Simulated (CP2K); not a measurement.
# CH4BrGeO− (SMILES C[O][GeH-][Br]): MNDO

What is the vertical singlet–triplet gap of CH4BrGeO− at MNDO? 

The calculation is run with CP2K 2026.2.

1 further run of the same task is left out (set aside as unsound or not needed).

### 1 The structure to begin with

CH4BrGeO−: 8 atoms, total charge -1, spin state singlet. SMILES: `C[O][GeH-][Br]`. Geometry: a GFN2-xTB relaxation, a rough one for these elements and not checked as a minimum. This is one conformer, not always the lowest.

Bond lengths: C1–O2 1.372 Å, O2–Ge3 1.929 Å, Ge3–Br4 2.482 Å, C1–H5 1.101 Å, C1–H6 1.102 Å, C1–H7 1.105 Å, Ge3–H8 1.776 Å. Angles: C1–O2–Ge3 120.6°, O2–Ge3–Br4 98.6°, O2–C1–H5 109.1°, O2–C1–H6 112.7°, O2–C1–H7 112.9°, O2–Ge3–H8 90.9°, Br4–Ge3–H8 91.6°, H5–C1–H6 107.5°, H5–C1–H7 107.3°, H6–C1–H7 107.1°.

### 2 Energy and forces at MNDO

calc.inp reads:

```
&GLOBAL
   PROJECT_NAME calc
   RUN_TYPE ENERGY_FORCE
   PRINT_LEVEL MEDIUM
&END

&FORCE_EVAL
   METHOD QUICKSTEP
   &DFT
      CHARGE -1
      &QS
         METHOD MNDO
         EPS_DEFAULT 1.0E-10
         &SE
            &COULOMB
               CUTOFF [angstrom] 50
               RC_RANGE [angstrom] 0
            &END
            &EXCHANGE
               CUTOFF [angstrom] 50
               RC_RANGE [angstrom] 0
            &END
         &END
      &END
      &POISSON
         PERIODIC NONE
         POISSON_SOLVER ANALYTIC
      &END
      &SCF
         SCF_GUESS ATOMIC
         EPS_SCF 1.0E-06
         MAX_SCF 50
         &OT
            MINIMIZER CG
            PRECONDITIONER FULL_ALL
         &END
         &OUTER_SCF
            EPS_SCF 1.0E-06
            MAX_SCF 5
         &END
      &END
      &PRINT
         &MOMENTS
            PERIODIC F
            REFERENCE COM
            MAX_MOMENT 1
         &END
         &MO_CUBES
            NLUMO 1
            NHOMO -1
            WRITE_CUBE F
         &END
         &HIRSHFELD OFF
         &END
      &END
   &END
   &SUBSYS
      &CELL
         ABC 12.6 14.5 12.4
         PERIODIC NONE
      &END
      &COORD
         C      0.058020     1.235460     0.161680
         O      0.518790     0.150340    -0.540670
         Ge     0.619360    -1.587000     0.290650
         Br    -1.802200    -2.129770     0.310610
         H      0.120460     2.130690    -0.476680
         H     -0.992590     1.124040     0.473670
         H      0.647910     1.440460     1.073050
         H      0.830260    -2.364210    -1.292300
      &END
      &TOPOLOGY
         &CENTER_COORDINATES
         &END
      &END
   &END
   &PRINT
      &FORCES ON
      &END
   &END
&END
```

Run with:

```bash
OMP_NUM_THREADS=1 cp2k.psmp -i calc.inp > calc.out 2>&1
```

Log:

```text
CP2K| version string:                                       CP2K version 2026.2
[...]
 GLOBAL| Method name                                                        CP2K
[...]
 GLOBAL| Run type                                                   ENERGY_FORCE
[...]
                             - Atoms:                                          8
[...]
                             - Spherical basis functions:                     20
[...]
 Number of electrons:                                                         26
[...]
     1 OT CG       0.15E+00    0.0     0.38867804       -30.5823853924 -3.06E+01
[...]
    48 OT CG       0.12E+00    0.0     0.00000082       -34.4063015812 -2.24E-11
  *** SCF run converged in    48 steps ***
  Core-core repulsion energy [eV]:                           1347.19972508571595
  Core Hamiltonian energy [eV]:                             -1573.90181121202818
  Two-electron integral energy [eV]:                        -1419.08198656650370
  Electronic energy [eV]:                                   -2283.44280449528014
  Total energy [eV]:                                         -936.24307940956385
  Atomic reference energy [eV]:                               932.99568348381160
  Heat of formation [kcal/mol]:                               -74.88673500818568
[...]
 SE_DIPOLE| Moment [Debye]         -0.87935685      -0.57710002      -2.52824494
 SE_DIPOLE| Derivative [a.u.]       0.00000000       0.00000000       0.00000000
 *** WARNING in qs_scf_post_se.F:140 :: Printing of MO cube files not ***
 *** implemented for Semi-Empirical method.                           ***
 ENERGY| Total FORCE_EVAL ( QS ) energy [hartree]            -34.406301581179605
 FORCES| Atomic forces [hartree/bohr]
 FORCES|   Atom     x               y               z               |f|
 FORCES|      1  1.25915152E-02 -2.88475579E-02 -2.28063528E-02   3.88697515E-02
 FORCES|      2 -3.71178333E-03 -1.63166266E-02  3.20554760E-02   3.61602431E-02
 FORCES|      3 -3.55477318E-04  6.47280132E-03 -7.04126133E-02   7.07103927E-02
 FORCES|      4 -2.34116921E-04 -9.89121509E-04  3.12102682E-03   3.28237421E-03
 FORCES|      5  2.25929355E-04  1.56065047E-02 -7.57264451E-03   1.73481693E-02
 FORCES|      6 -1.52375013E-02  9.46034420E-04  5.38852921E-03   1.61898942E-02
 FORCES|      7  8.27706917E-03  4.27717205E-03  1.30614882E-02   1.60438944E-02
 FORCES|      8 -1.55563494E-03  1.88507935E-02  4.71650905E-02   5.08165148E-02
 FORCES| Sum     7.02563008E-16 -8.88178420E-16  4.16333634E-16
 FORCES| Total atomic force                                       1.20656097E-15
[...]
```

Run time: 2.5 s. Hardware: 1 thread of Intel Xeon Platinum 8259CL at 2.50GHz (Skylake/Cascade Lake), shared host; peak memory 0.19 GiB.

### 3 The triplet at the same level

qs.inp reads:

```
&FORCE_EVAL
   METHOD QS
   &DFT
      CHARGE -1
      MULTIPLICITY 3
      UKS T
      &QS
         METHOD MNDO
         EPS_DEFAULT 1.0E-10
         &SE
            &COULOMB
               CUTOFF [angstrom] 50
               RC_RANGE [angstrom] 0
            &END COULOMB
            &EXCHANGE
               CUTOFF [angstrom] 50
               RC_RANGE [angstrom] 0
            &END EXCHANGE
         &END SE
      &END QS
      &POISSON
         PERIODIC NONE
         POISSON_SOLVER ANALYTIC
      &END POISSON
      # self-consistent field
      &SCF
         SCF_GUESS ATOMIC
         EPS_SCF 1.0E-06
         MAX_SCF 100
         ADDED_MOS 4
         &DIAGONALIZATION
            ALGORITHM STANDARD
         &END DIAGONALIZATION
         &MIXING
            METHOD DIRECT_P_MIXING
            ALPHA 0.4
         &END MIXING
      &END SCF
      # extra output
      &PRINT
         &MOMENTS
            PERIODIC F
            REFERENCE COM
            MAX_MOMENT 1
         &END MOMENTS
         &MO ON
            ENERGIES T
            OCCUPATION_NUMBERS T
            NDIGITS 6
            &EACH
               QS_SCF 0
            &END EACH
            ADD_LAST NUMERIC
         &END MO
         &HIRSHFELD OFF
         &END HIRSHFELD
      &END PRINT
   &END DFT
   # structure
   &SUBSYS
      # vacuum box
      &CELL
         ABC 12.6 14.5 12.4
         PERIODIC NONE
      &END CELL
      &COORD
         C      0.058020     1.235460     0.161680
         O      0.518790     0.150340    -0.540670
         Ge     0.619360    -1.587000     0.290650
         Br    -1.802200    -2.129770     0.310610
         H      0.120460     2.130690    -0.476680
         H     -0.992590     1.124040     0.473670
         H      0.647910     1.440460     1.073050
         H      0.830260    -2.364210    -1.292300
      &END COORD
      &TOPOLOGY
         &CENTER_COORDINATES
         &END CENTER_COORDINATES
      &END TOPOLOGY
   &END SUBSYS
   # extra output
   &PRINT
      &FORCES ON
      &END FORCES
   &END PRINT
&END FORCE_EVAL

&GLOBAL
   PROJECT_NAME qs
   RUN_TYPE ENERGY_FORCE
   PRINT_LEVEL MEDIUM
&END GLOBAL
```

Run with:

```bash
OMP_NUM_THREADS=1 cp2k.psmp -i qs.inp -o qs.out
```

Log:

```text
CP2K| version string:                                       CP2K version 2026.2
[...]
 GLOBAL| Method name                                                        CP2K
[...]
 GLOBAL| Run type                                                   ENERGY_FORCE
[...]
                             - Atoms:                                          8
[...]
                             - Spherical basis functions:                     20
[...]
 Number of electrons:                                                         14
[...]
     1 P_Mix/Diag. 0.40E+00    0.0     0.46228742       -29.9322275280 -2.99E+01
[...]
    23 DIIS/Diag.  0.30E-06    0.0     0.00000090       -34.3629659546 -5.14E-12
  *** SCF run converged in    23 steps ***
  Core-core repulsion energy [eV]:                           1347.19972508571595
  Core Hamiltonian energy [eV]:                             -1570.30008704681791
  Two-electron integral energy [eV]:                        -1423.92699015999460
  Electronic energy [eV]:                                   -2282.26358212681544
  Total energy [eV]:                                         -935.06385704109903
  Atomic reference energy [eV]:                               932.99568348381160
  Heat of formation [kcal/mol]:                               -47.69321902122106
[...]
 SE_DIPOLE| Moment [Debye]         -2.95213933      -0.35020176      -3.41366036
 SE_DIPOLE| Derivative [a.u.]       0.00000000       0.00000000       0.00000000
 ENERGY| Total FORCE_EVAL ( QS ) energy [hartree]            -34.362965954625032
 FORCES| Atomic forces [hartree/bohr]
 FORCES|   Atom     x               y               z               |f|
 FORCES|      1  6.78465178E-03 -3.10680702E-02 -2.11993304E-02   3.82186877E-02
 FORCES|      2  6.39367407E-03 -1.08315839E-02  3.35135514E-02   3.57960948E-02
 FORCES|      3 -2.97824815E-03  1.48323196E-02 -7.91641506E-02   8.05967146E-02
 FORCES|      4 -7.66574235E-03 -5.33092171E-03  7.88380078E-03   1.22203374E-02
 FORCES|      5  9.99620460E-04  1.51486645E-02 -7.86435864E-03   1.70976435E-02
 FORCES|      6 -1.46717825E-02  9.97983961E-04  5.73371778E-03   1.57839378E-02
 FORCES|      7  9.25188518E-03  4.36735893E-03  1.39658333E-02   1.73122992E-02
 FORCES|      8  1.88594149E-03  1.18842488E-02  4.71309364E-02   4.86427519E-02
 FORCES| Sum    -1.96023753E-16  3.88578059E-16 -5.55111512E-17
 FORCES| Total atomic force                                       4.38747886E-16
[...]
```

Wall time 1.2 s (1 thread of Intel Xeon Platinum 8259CL at 2.50GHz (Skylake/Cascade Lake), shared host); peak memory 0.19 GiB.

### 4 Summary of results

Level: MNDO.

```
                                          quantity           value
                             singlet: total energy    -34.40630 Eh
singlet: heat of formation at this unrelaxed shape  -74.9 kcal/mol
                 singlet: largest force on an atom      3.636 eV/Å
                             triplet: total energy    -34.36297 Eh
       triplet: HOMO energy (highest over α and β)        -1.27 eV
        triplet: LUMO energy (lowest over α and β)         4.57 eV
triplet: heat of formation at this unrelaxed shape  -47.7 kcal/mol
                 triplet: largest force on an atom      4.144 eV/Å
  vertical energy of the triplet above the singlet        1.179 eV
```

At this shape the triplet lies 1.18 eV (114 kJ/mol) above the singlet. The largest force (singlet) is 3.64 eV/Å: the shape isn't a stationary point for this species at this level.
